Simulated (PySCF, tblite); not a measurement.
# C₃H₅FSe: geometry, infrared bands, NMR shifts and spin-spin couplings

Aim: predict the infrared bands, NMR shifts and spin-spin couplings of C₃H₅FSe (`CC(=[Se])CF`).

Programs: tblite 0.8.0 and PySCF 2.14.0, with density-fitted response routines of our own. Each step states its level of theory. These are calculated values for one molecule in the gas phase, unless marked as measured. Atoms count from 0, in the outputs and in this text.

### 1 The starting structure

10 atoms, charge 0, multiplicity 1; geometry from: force field or distance geometry start.

Bonds of the start (Å): C0–C1 1.52, C1–Se2 1.66, C1–C3 1.50, C3–F4 1.41, C0–H5 1.10, C0–H6 1.11, C0–H7 1.10, C3–H8 1.09, C3–H9 1.11.

### 2 Optimising the geometry with GFN2-xTB

The job: settings as JSON, then the geometry in Å.

```
{"job": {"kind": "relax", "xc": "GFN2-xTB", "basis": "xTB"}, "charge": 0, "multiplicity": 1}
C      1.318200    -0.043600    -0.134200
C     -0.082400     0.554600    -0.133100
Se    -0.395200     2.159700    -0.393800
C     -1.270400    -0.328600     0.137900
F     -1.036200    -0.858000     1.420900
H      2.031700     0.623800     0.375400
H      1.329800    -1.020300     0.389900
H      1.559900    -0.161300    -1.200200
H     -2.210300     0.216200     0.139000
H     -1.236400    -1.137700    -0.624400
```

Launch:

```bash
$ OMP_NUM_THREADS=1 python probes_run.py task.json out
```

One launch serves the whole session: the jobs run in the order shown.

The log of the run:

```text
step      E/eV     max force
  0    -458.06220    4.736
  1    -458.31603    1.622
  2    -458.36813    0.973
  3    -458.44258    0.381
  4    -458.45233    0.250
  5    -458.45863    0.226
  6    -458.46233    0.207
  7    -458.46654    0.151
  8    -458.46817    0.095
  9    -458.46891    0.087
 10    -458.46949    0.074
 11    -458.47040    0.109
 12    -458.47137    0.118
 13    -458.47228    0.094
 14    -458.47315    0.111
 15    -458.47435    0.123
 16    -458.47612    0.147
 17    -458.47836    0.186
 18    -458.48060    0.155
 19    -458.48237    0.116
 20    -458.48358    0.115
 21    -458.48494    0.111
 22    -458.48690    0.128
 23    -458.48973    0.157
 24    -458.49305    0.169
 25    -458.49589    0.161
 26    -458.49843    0.136
 27    -458.50084    0.211
 28    -458.50304    0.218
 29    -458.50633    0.194
 30    -458.51132    0.132
 31    -458.51529    0.196
 32    -458.51969    0.330
 33    -458.52354    0.210
 34    -458.52745    0.164
 35    -458.52928    0.233
 36    -458.53130    0.180
 37    -458.53354    0.169
 38    -458.53578    0.125
 39    -458.53678    0.153
 40    -458.53965    0.193
 41    -458.54252    0.125
 42    -458.54435    0.200
 43    -458.54570    0.152
 44    -458.54683    0.081
 45    -458.54751    0.099
 46    -458.54870    0.130
 47    -458.55052    0.114
 48    -458.55322    0.148
 49    -458.55381    0.290
 50    -458.55053    0.371
 51    -458.55722    0.079
 52    -458.55813    0.066
 53    -458.55897    0.138
 54    -458.55946    0.070
 55    -458.55977    0.048
 56    -458.56018    0.029
 57    -458.56025    0.028
 58    -458.56040    0.035
 59    -458.56058    0.038
 60    -458.56085    0.036
 61    -458.56107    0.036
 62    -458.56123    0.032
 63    -458.56136    0.035
 64    -458.56153    0.038
 65    -458.56183    0.057
 66    -458.56235    0.061
 67    -458.56301    0.085
 68    -458.56356    0.079
 69    -458.56409    0.102
 70    -458.56450    0.071
 71    -458.56499    0.048
 72    -458.56549    0.043
 73    -458.56581    0.044
 74    -458.56620    0.056
 75    -458.56672    0.076
 76    -458.56759    0.068
 77    -458.56847    0.077
 78    -458.56909    0.065
 79    -458.56911    0.080
 80    -458.56939    0.044
 81    -458.56944    0.020
 82    -458.56948    0.013
 83    -458.56952    0.006
```

Relaxation path: (not every step is listed)

| step | energy from step 0 (eV) | largest force (eV/Å) |
| --- | --- | --- |
| 0 | 0.0000 | 4.7355 |
| 1 | -0.2538 | 1.6219 |
| 2 | -0.3059 | 0.9732 |
| 3 | -0.3804 | 0.3814 |
| 4 | -0.3901 | 0.2499 |
| 5 | -0.3964 | 0.2265 |
| 6 | -0.4001 | 0.2067 |
| 7 | -0.4043 | 0.1510 |
| 8 | -0.4060 | 0.0953 |
| 15 | -0.4121 | 0.1230 |
| 22 | -0.4247 | 0.1282 |
| 29 | -0.4441 | 0.1940 |
| 36 | -0.4691 | 0.1801 |
| 43 | -0.4835 | 0.1519 |
| 50 | -0.4883 | 0.3714 |
| 57 | -0.4980 | 0.0283 |
| 64 | -0.4993 | 0.0378 |
| 71 | -0.5028 | 0.0480 |
| 78 | -0.5069 | 0.0652 |
| 79 | -0.5069 | 0.0801 |
| 80 | -0.5072 | 0.0437 |
| 81 | -0.5072 | 0.0199 |
| 82 | -0.5073 | 0.0126 |
| 83 | -0.5073 | 0.0058 |

Close pairs (by a distance rule), those that changed most:

| bond | before (Å) | after (Å) | change (Å) |
| --- | --- | --- | --- |
| C1–Se2 | 1.656 | 1.765 | +0.109 |
| C0–C1 | 1.523 | 1.480 | -0.043 |
| C3–F4 | 1.408 | 1.369 | -0.039 |
| C0–H6 | 1.108 | 1.092 | -0.017 |
| C0–H5 | 1.102 | 1.086 | -0.016 |
| C3–H9 | 1.112 | 1.097 | -0.015 |
| C3–H8 | 1.086 | 1.097 | +0.011 |
| C1–C3 | 1.505 | 1.495 | -0.010 |

The end geometry stands in the next job.

### 3 Infrared spectrum with GFN2-xTB

The job: settings as JSON, then the geometry in Å.

```
{"job": {"kind": "ir", "xc": "GFN2-xTB", "basis": "xTB"}, "charge": 0, "multiplicity": 1}
C      1.290245     0.030041     0.043987
C     -0.069812     0.570659    -0.176459
Se    -0.398860     2.227873    -0.686878
C     -1.214019    -0.363120     0.054896
F     -0.804771    -1.609930     0.444026
H      2.048848     0.783335    -0.147676
H      1.382330    -0.333813     1.069296
H      1.454553    -0.832422    -0.605085
H     -1.874728     0.020092     0.842551
H     -1.804903    -0.488060    -0.861186
```

The log of the run:

```text
mode    cm-1     km/mol
  1      52.6     17.60
  2     135.6      2.01
  3     221.0      9.34
  4     301.1      1.67
  5     353.0      1.45
  6     372.3      8.00
  7     700.8      7.09
  8     852.7      1.25
  9     951.6     15.63
 10     985.0      6.65
 11    1047.4    100.43
 12    1157.5    118.50
 13    1191.0      2.85
 14    1217.9     51.07
 15    1307.7      1.18
 16    1376.1     40.72
 17    1401.5     14.65
 18    1432.4      8.86
 19    1449.4     15.11
 20    2905.7      6.01
 21    2924.1     15.74
 22    2972.1      1.67
 23    2994.5      0.56
 24    3056.2     12.75
```

The strongest bands and the atoms that carry them (share of the mass-weighted mode):

| cm⁻¹ | km/mol | atoms |
| --- | --- | --- |
| 53 | 17.6 | F4 30 %, C3 27 %, H8 16 %, H9 16 % |
| 952 | 15.6 | H5 27 %, C3 23 %, C1 19 %, C0 13 % |
| 1047 | 100.4 | C3 48 %, F4 33 % |
| 1158 | 118.5 | C1 53 %, C0 13 % |
| 1218 | 51.1 | C1 60 %, C3 15 %, C0 13 % |
| 1376 | 40.7 | H7 33 %, H6 33 %, H5 16 %, C0 16 % |
| 1449 | 15.1 | H6 33 %, H7 33 %, H5 24 % |
| 2924 | 15.7 | H8 50 %, H9 46 % |

### 4 Shielding tensors: PBE0/pcSseg-1

Same as in step 3 but for these lines:

```diff
@@ -1,2 +1,2 @@
-{"job": {"kind": "ir", "xc": "GFN2-xTB", "basis": "xTB"}, "charge": 0, "multiplicity": 1}
+{"job": {"kind": "nmr", "xc": "PBE0", "basis": "pcSseg-1"}, "charge": 0, "multiplicity": 1}
 C      1.290245     0.030041     0.043987
```

With the program's defaults for keys left out, this is: GIAO PBE0/pcSseg-1 NMR shielding, non-relativistic, gas phase.

The log of the run:

```text
coarse grid: 40536 points
cycle   1  E = -2617.8345941892  dE = -4.822e-01  |g| = 7.905e-01  |ddm| = 2.969e+00
cycle   2  E = -2617.7561980555  dE =  7.840e-02  |g| = 8.463e-01  |ddm| = 1.073e+00
cycle   3  E = -2617.8616380718  dE = -1.054e-01  |g| = 3.656e-01  |ddm| = 9.510e-01
cycle   4  E = -2617.8905381206  dE = -2.890e-02  |g| = 1.151e-01  |ddm| = 4.178e-01
cycle   5  E = -2617.8935421017  dE = -3.004e-03  |g| = 2.687e-02  |ddm| = 1.390e-01
cycle   6  E = -2617.8937108201  dE = -1.687e-04  |g| = 3.907e-03  |ddm| = 2.918e-02
cycle   7  E = -2617.8937135614  dE = -2.741e-06  |g| = 1.428e-03  |ddm| = 3.742e-03
final grid: 85168 points
cycle   8  E = -2617.8936896361  dE =  8.281e-07  |g| = 2.259e-03  |ddm| = 4.404e-03
cycle   9  E = -2617.8936851704  dE =  4.466e-06  |g| = 4.624e-03  |ddm| = 7.250e-03
cycle  10  E = -2617.8936909780  dE = -5.808e-06  |g| = 6.274e-04  |ddm| = 5.040e-03
cycle  11  E = -2617.8936910755  dE = -9.753e-08  |g| = 4.543e-05  |ddm| = 5.400e-04
cycle  12  E = -2617.8936910761  dE = -5.612e-10  |g| = 6.118e-06  |ddm| = 5.075e-05
converged SCF energy = -2617.8936910761

GIAO shielding tensors (ppm)
atom      isotropic    diamagn.    paramagn.     s11        s22        s33       span
  0 C      141.840     246.511    -104.671    111.622    139.516    174.384     62.762
  1 C     -115.321     261.552    -376.872   -320.789   -162.735    137.562    458.352
  2 Se    -359.698    2997.778   -3357.476  -2899.550   -114.773   1935.227   4834.777
  3 C       88.573     240.535    -151.962     65.763     73.364    126.592     60.828
  4 F      392.625     473.942     -81.317    352.375    358.750    466.748    114.373
  5 H       27.965      29.130      -1.165     24.097     28.892     30.907      6.810
  6 H       28.242      28.729      -0.487     24.638     27.836     32.251      7.614
  7 H       28.247      28.721      -0.474     24.646     27.832     32.263      7.617
  8 H       25.610      27.631      -2.021     20.737     26.421     29.673      8.935
  9 H       25.607      27.626      -2.019     20.731     26.412     29.678      8.947
```

It took 14 s on 1 thread of Intel Xeon Platinum 8488C, shared host; peak memory 0.69 GiB.

The references, computed at this level on geometries of the same kind, shield at (ppm): 1H TMS 31.72, 13C TMS 186.9, 19F CFCl3 170.9, 77Se Me2Se 1758. Their shielding less the atom's gives the shift. The references are single molecules in the gas phase, so shifts against H2O, NH3, PH3, H3PO4 or CFCl3 are not on the usual liquid scales and can be off by tens of ppm. Atoms listed in one row are averaged.

| atoms | environment | σ (ppm) | δ (ppm) |
| --- | --- | --- | --- |
| C1 | carbon double-bonded to a heavier main-group atom | -115.3 | 302.2 |
| C3 | sp3 CH2 bonded to F | 88.6 | 98.4 |
| C0 | methyl carbon | 141.8 | 45.1 |
| H8, H9 | hydrogen on an sp3 CH2 bonded to F | 25.61 | 6.11 |
| H5, H6, H7 | hydrogen on a methyl carbon | 28.15 | 3.57 |
| Se2 | selenium bonded to C | -360 | 2118 |
| F4 | fluorine on an sp3 carbon | 392.6 | -221.7 |

Charges from the same density, by scheme (e):

| atoms | Mulliken | IAO | Hirshfeld | ESP fit |
| --- | --- | --- | --- | --- |
| C0 | -0.13 | -0.43 | -0.12 | -0.17 |
| C1 | -0.50 | -0.07 | 0.04 | 0.05 |
| Se2 | -0.03 | -0.06 | -0.10 | -0.19 |
| C3 | 0.27 | 0.02 | 0.02 | 0.24 |
| F4 | -0.33 | -0.32 | -0.11 | -0.24 |

Mayer bond orders: C0–C1 1.03, C1–Se2 1.82, C1–C3 0.95, C3–F4 0.90.

### 5 Spin-spin couplings: B3LYP/pcSseg-1+pcJ-1

Same as in step 4 but for these lines:

```diff
@@ -1,2 +1,2 @@
-{"job": {"kind": "nmr", "xc": "PBE0", "basis": "pcSseg-1"}, "charge": 0, "multiplicity": 1}
+{"job": {"kind": "j", "xc": "B3LYP", "basis": "pcJ-1"}, "charge": 0, "multiplicity": 1}
 C      1.290245     0.030041     0.043987
```

Method: B3LYP/pcJ-1 Se:pcSseg-1 indirect spin-spin coupling, non-relativistic, gas phase.

The log of the run:

```text
coarse grid: 40536 points
cycle   1  E = -2618.4276561908  dE = -5.258e-01  |g| = 8.417e-01  |ddm| = 2.795e+00
cycle   2  E = -2618.3480438536  dE =  7.961e-02  |g| = 9.095e-01  |ddm| = 1.080e+00
cycle   3  E = -2618.4548687210  dE = -1.068e-01  |g| = 3.925e-01  |ddm| = 9.388e-01
cycle   4  E = -2618.4844332284  dE = -2.956e-02  |g| = 1.475e-01  |ddm| = 4.441e-01
cycle   5  E = -2618.4896129143  dE = -5.180e-03  |g| = 3.595e-02  |ddm| = 1.772e-01
cycle   6  E = -2618.4899344451  dE = -3.215e-04  |g| = 5.249e-03  |ddm| = 3.815e-02
cycle   7  E = -2618.4899393039  dE = -4.859e-06  |g| = 1.879e-03  |ddm| = 4.488e-03
final grid: 85168 points
cycle   8  E = -2618.4898881466  dE =  2.220e-06  |g| = 3.350e-03  |ddm| = 5.634e-03
cycle   9  E = -2618.4898742016  dE =  1.394e-05  |g| = 7.805e-03  |ddm| = 1.135e-02
cycle  10  E = -2618.4898911737  dE = -1.697e-05  |g| = 9.711e-04  |ddm| = 8.152e-03
cycle  11  E = -2618.4898913951  dE = -2.214e-07  |g| = 7.108e-05  |ddm| = 7.633e-04
cycle  12  E = -2618.4898913964  dE = -1.311e-09  |g| = 7.047e-06  |ddm| = 7.193e-05
cycle  13  E = -2618.4898913964  dE = -9.095e-12  |g| = 1.667e-06  |ddm| = 5.725e-06
converged SCF energy = -2618.4898913964

Indirect spin-spin couplings (Hz)
  i      j    bonds     total        FC       PSO       DSO        SD
  0 C    1 C    1     41.458    44.223    -3.087     0.322         -
  0 C    3 C    2      3.438     3.547    -0.139     0.030         -
  0 C    4 F    3      3.517     4.355    -1.214     0.144     0.231
  0 C    5 H    1    144.529   142.872     0.816     0.841         -
  0 C    6 H    1    133.046   131.099     1.108     0.840         -
  0 C    7 H    1    132.987   131.038     1.109     0.840         -
  0 C    8 H    3      2.250     2.201     0.327    -0.278         -
  0 C    9 H    3      2.259     2.211     0.328    -0.280         -
  1 C    3 C    1     42.763    45.042    -2.657     0.378         -
  1 C    4 F    2      9.044    13.655    -5.048     0.186     0.251
  1 C    5 H    2     -4.795    -4.306    -0.687     0.198         -
  1 C    6 H    2    -11.486   -11.592    -0.108     0.214         -
  1 C    7 H    2    -11.540   -11.649    -0.107     0.215         -
  1 C    8 H    2     -6.978    -7.041    -0.199     0.263         -
  1 C    9 H    2     -6.959    -7.021    -0.201     0.262         -
  3 C    4 F    1   -242.373  -289.010    24.359     0.797    21.481
  3 C    5 H    3      6.266     6.260     0.380    -0.374         -
  3 C    6 H    3      2.679     2.657    -0.038     0.060         -
  3 C    7 H    3      2.675     2.654    -0.037     0.059         -
  3 C    8 H    1    161.244   160.428    -0.391     1.207         -
  3 C    9 H    1    161.313   160.498    -0.391     1.207         -
  4 F    5 H    4     14.213    13.769     1.695    -1.311     0.059
  4 F    6 H    4      3.385     3.745    -1.115     0.893    -0.138
  4 F    7 H    4      3.363     3.725    -1.114     0.890    -0.138
  4 F    8 H    2     55.931    50.833     9.597    -0.962    -3.537
  4 F    9 H    2     55.951    50.847     9.603    -0.964    -3.535
  5 H    6 H    2    -12.463   -12.958     2.723    -2.228         -
  5 H    7 H    2    -12.509   -13.005     2.723    -2.227         -
  5 H    8 H    4     -0.415    -0.335     1.559    -1.638         -
  5 H    9 H    4     -0.422    -0.341     1.561    -1.642         -
  6 H    7 H    2    -28.090   -28.535     2.360    -1.915         -
  6 H    8 H    4     -6.334    -6.447     0.406    -0.293         -
  6 H    9 H    4     -6.251    -6.272     1.741    -1.720         -
  7 H    8 H    4     -6.307    -6.328     1.741    -1.720         -
  7 H    9 H    4     -6.329    -6.442     0.413    -0.300         -
  8 H    9 H    2    -28.029   -28.550     2.077    -1.556         -
```

It took 27 s on 1 thread of Intel Xeon Platinum 8488C, shared host; peak memory 0.98 GiB.

Couplings of 1 Hz or more, nine at most for each number of bonds, with means over like pairs (isotopes 13C, 19F, 1H):

| pair | bonds | J (Hz) | Fermi contact (Hz) | dihedral (°) |
| --- | --- | --- | --- | --- |
| C3–F4 | 1 | -242.4 | -289.0 | – |
| C3–H8 | 1 | 161.3 | 160.5 | – |
| C0–H5 | 1 | 136.9 | 135.0 | – |
| C1–C3 | 1 | 42.8 | 45.0 | – |
| C0–C1 | 1 | 41.5 | 44.2 | – |
| F4–H8 | 2 | 55.9 | 50.8 | – |
| H8–H9 | 2 | -28.0 | -28.6 | – |
| H5–H6 | 2 | -17.7 | -18.2 | – |
| C1–H5 | 2 | -9.3 | -9.2 | – |
| C1–F4 | 2 | 9.0 | 13.7 | – |
| C1–H8 | 2 | -7.0 | -7.0 | – |
| C0–C3 | 2 | 3.4 | 3.5 | – |
| C3–H5 | 3 | 3.9 | 3.9 | – |
| C0–F4 | 3 | 3.5 | 4.4 | 0 |
| C0–H8 | 3 | 2.3 | 2.2 | 120 |
| F4–H5 | 4 | 7.0 | 7.1 | – |
| H5–H8 | 4 | -4.3 | -4.4 | – |

The spin-dipole term was solved for some atoms only; pairs without it lack that part.

The response was solved for the nuclei of C, F, H alone, so couplings that need other nuclei can be missing.

Joined with the shifts from before (PBE0/pcSseg-1, unscaled), the couplings predict the line list below for 400 MHz.

1H NMR δ 6.11 (dq, J = 55.9, 4.3 Hz, 2H), 3.57 (dt, J = 7.0, 4.3 Hz, 3H). The letters are first-order; like nuclei with unlike couplings give more lines.

### 6 Outcome

```
                                                              quantity                     value
                             strongest single infrared mode (GFN2-xTB)     1158 cm⁻¹, 118 km/mol
                                          zero-point energy (GFN2-xTB)             44.8 kcal/mol
                                13C shifts against TMS (PBE0/pcSseg-1)     302.2, 98.4, 45.1 ppm
1H shifts against TMS (PBE0/pcSseg-1, means over atoms taken as alike)            6.11, 3.57 ppm
                             77Se shifts against Me2Se (PBE0/pcSseg-1)                  2118 ppm
                              19F shifts against CFCl3 (PBE0/pcSseg-1)                -221.7 ppm
                  largest coupling of the table (B3LYP/pcSseg-1+pcJ-1)  1J(C,F) C3–F4, -242.4 Hz
```

**Reading.** Relaxing lowered the energy by 0.507 eV in 83 steps; the close pair that moved most is C1–Se2, from 1.656 to 1.765 Å. All 24 modes are real, so the xTB geometry is a minimum. The strongest single mode, at 1158 cm⁻¹, moves mainly C1. Unscaled tight-binding wavenumbers are off by several per cent, some by more. Its intensities can rank the bands wrongly. The most deshielded hydrogen is H8, H9 (mean) (hydrogen on an sp3 CH2 bonded to F), at 6.11 ppm: its carbon carries F, hence the downfield position. At PBE0/pcSseg-1: The widest tensor belongs to Se2: span 4835 ppm, with a paramagnetic part of -3357 ppm. Of the pairs tabulated at B3LYP/pcSseg-1+pcJ-1, C3–F4 couples most strongly (-242.4 Hz; Fermi contact -289.0 Hz). Couplings across rotatable bonds belong to this one conformer; where others are populated, the observed values are averages. Spin-orbit coupling is left out, which matters for shieldings and couplings at and beside the heavy atoms.
